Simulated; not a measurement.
# At⁺ in [Hg] 6p3.5 6d0.5: an all-electron calculation

Wanted: eigenvalues, radial structure and energy terms of the astatine ion At+.

Method: scalar-relativistic Kohn-Sham, LDA (Slater exchange, Perdew-Wang correlation), spin-polarised, spherical densities, finite nucleus; open shells are filled with parallel spins first. Code: a radial shooting solver on a logarithmic mesh, Libxc functionals.

**1. The atom as given**

```
element            : astatine (Z = 85)
charge             : +1
electrons          : 84
configuration      : [Hg] 6p3.5 6d0.5
nuclear rms radius : 5.5391 fm
```

In the logs a row gives level, spin channel, occupation and eigenvalue; Etot, Ekin, Encl (electron-nucleus), Eh (Hartree) and Exc are energies, all in hartree; err is the last residual, it the number of iterations.

**2. The calculation**

Input:

```text
Z 85
configuration [Hg] 6p3.5 6d0.5
relativity scalar-relativistic
functional lda,pw
spin polarised
nucleus finite rms 5.5391 fm
c 137.035999084
```

The log of the run:

```text
1s      1   1.0000       -3520.37715509
2s      1   1.0000        -638.65108065
2p      1   3.0000        -543.71054445
3s      1   1.0000        -156.11363993
3p      1   3.0000        -129.16541700
3d      1   5.0000        -102.82320830
4s      1   1.0000         -37.03653833
4p      1   3.0000         -28.20444550
4d      1   5.0000         -18.34684024
4f      1   7.0000          -7.55445198
5s      1   1.0000          -7.24863653
5p      1   3.0000          -4.68980372
5d      1   5.0000          -1.85436362
6s      1   1.0000          -1.10576204
6p      1   3.0000          -0.60509645
6d      1   0.5000          -0.17952721
1s      2   1.0000       -3520.37512314
2s      2   1.0000        -638.64998188
2p      2   3.0000        -543.70899129
3s      2   1.0000        -156.11232798
3p      2   3.0000        -129.16398268
3d      2   5.0000        -102.82185960
4s      2   1.0000         -37.03445163
4p      2   3.0000         -28.20219446
4d      2   5.0000         -18.34436106
4f      2   7.0000          -7.55175919
5s      2   1.0000          -7.24284375
5p      2   3.0000          -4.68318689
5d      2   5.0000          -1.84078169
6s      2   1.0000          -1.05484468
6p      2   0.5000          -0.54690384
6d      2   0.0000          -0.14538900
Etot -22847.443548960233
Ekin 26075.635610626847
Encl -57208.777013394734
Eh 8684.526402387934
Exc -398.82854858027656
err 1.3236989743372563e-08
it 14
```

**3. Orbitals and density**

Radial moments (bohr):

```csv
level,occupation,energy (eV),<r>,outermost maximum (interpolated),90 % within,nodes
1s up,1,-95794,0.01530,0.00931,0.0281,0
1s down,1,-95794,0.01530,0.00931,0.0281,0
2s up,1,-17378.6,0.06435,0.0544,0.100,1
2s down,1,-17378.6,0.06435,0.0544,0.100,1
2p up,3,-14795.1,0.05884,0.0456,0.0961,0
2p down,3,-14795.1,0.05884,0.0456,0.0961,0
3s up,1,-4248.1,0.1661,0.153,0.244,2
3s down,1,-4248.0,0.1661,0.153,0.244,2
3p up,3,-3514.8,0.1686,0.154,0.252,1
3p down,3,-3514.7,0.1686,0.154,0.252,1
3d up,5,-2798.0,0.1529,0.126,0.237,0
3d down,5,-2797.9,0.1529,0.126,0.237,0
4s up,1,-1007.8,0.3636,0.344,0.521,3
4s down,1,-1007.8,0.3636,0.344,0.521,3
4p up,3,-767.48,0.3887,0.364,0.562,2
4p down,3,-767.42,0.3887,0.364,0.562,2
4d up,5,-499.24,0.4066,0.369,0.604,1
4d down,5,-499.18,0.4066,0.369,0.604,1
4f up,7,-205.57,0.4178,0.327,0.657,0
4f down,7,-205.49,0.4177,0.327,0.657,0
5s up,1,-197.25,0.7881,0.735,1.12,4
5s down,1,-197.09,0.7880,0.735,1.12,4
5p up,3,-127.62,0.8948,0.819,1.28,3
5p down,3,-127.44,0.8941,0.819,1.28,3
5d up,5,-50.460,1.123,0.965,1.67,2
5d down,5,-50.090,1.117,0.965,1.66,2
6s up,1,-30.089,1.910,1.70,2.75,5
6s down,1,-28.704,1.897,1.69,2.73,5
6p up,3,-16.466,2.430,2.10,3.55,4
6p down,0.5,-14.882,2.446,2.09,3.60,4
6d up,0.5,-4.885,4.259,3.47,6.47,3
6d down,0,-3.956,4.742,3.78,7.31,3
```

The radial density on a logarithmic grid:

```
r (bohr)  4πr²ρ (e/bohr)
0.000818           11.06
 0.00132           21.59
 0.00215           40.26
 0.00351           68.56
 0.00572           101.0
 0.00931           119.7
  0.0150           111.2
  0.0245           112.3
  0.0399           156.5
  0.0651           143.1
   0.106           141.1
   0.171           127.1
   0.279           97.16
   0.454           72.68
   0.740           30.41
    1.21           14.64
    1.95           4.660
    3.18           1.200
    5.17          0.1262
```

Slater integrals of the outer shells (eV):

| integral | shells | value |
| --- | --- | --- |
| F0 | 6d, 6d | 5.780 |
| F2 | 6d, 6d | 3.041 |
| F4 | 6d, 6d | 2.003 |
| F0 | 6d, 6p | 6.987 |
| F2 | 6d, 6p | 2.960 |
| G1 | 6d, 6p | 2.896 |
| G3 | 6d, 6p | 1.807 |
| F0 | 6d, 6s | 7.238 |
| G2 | 6d, 6s | 1.175 |
| F0 | 6d, 5d | 7.531 |

X-ray form factor f at sin θ/λ (1/Å): 0.05: 82.78, 0.15: 75.75, 0.25: 67.57, 0.4: 56.96, 0.6: 45.95, 1: 31.81, 1.5: 21.20.

**4. Summary of results**

| quantity | value |
| --- | --- |
| total energy | -22847.4435 hartree |
| exchange-correlation share of it | 1.75 % |
| −T/E | 1.1413 |
| highest occupied level | 6d up, -4.885 eV |
| most extended occupied level | 6d up, <r> = 4.26 bohr |
| radius at density 0.001 e/bohr³ | 4.49 bohr |
| maxima of the radial density | 4 |

What this shows: 6 principal shells are occupied and 4 maxima appear in the radial density; where shells overlap, one shows as a shoulder or not at all. Relativity lifts −T/E to 1.141. This is not the tabulated ground configuration, so its levels and sizes aren't those of the ground state, and no measured value stands beside it.

Time and hardware: the run behind this took 0.43 s of wall time on one thread (processor not recorded).
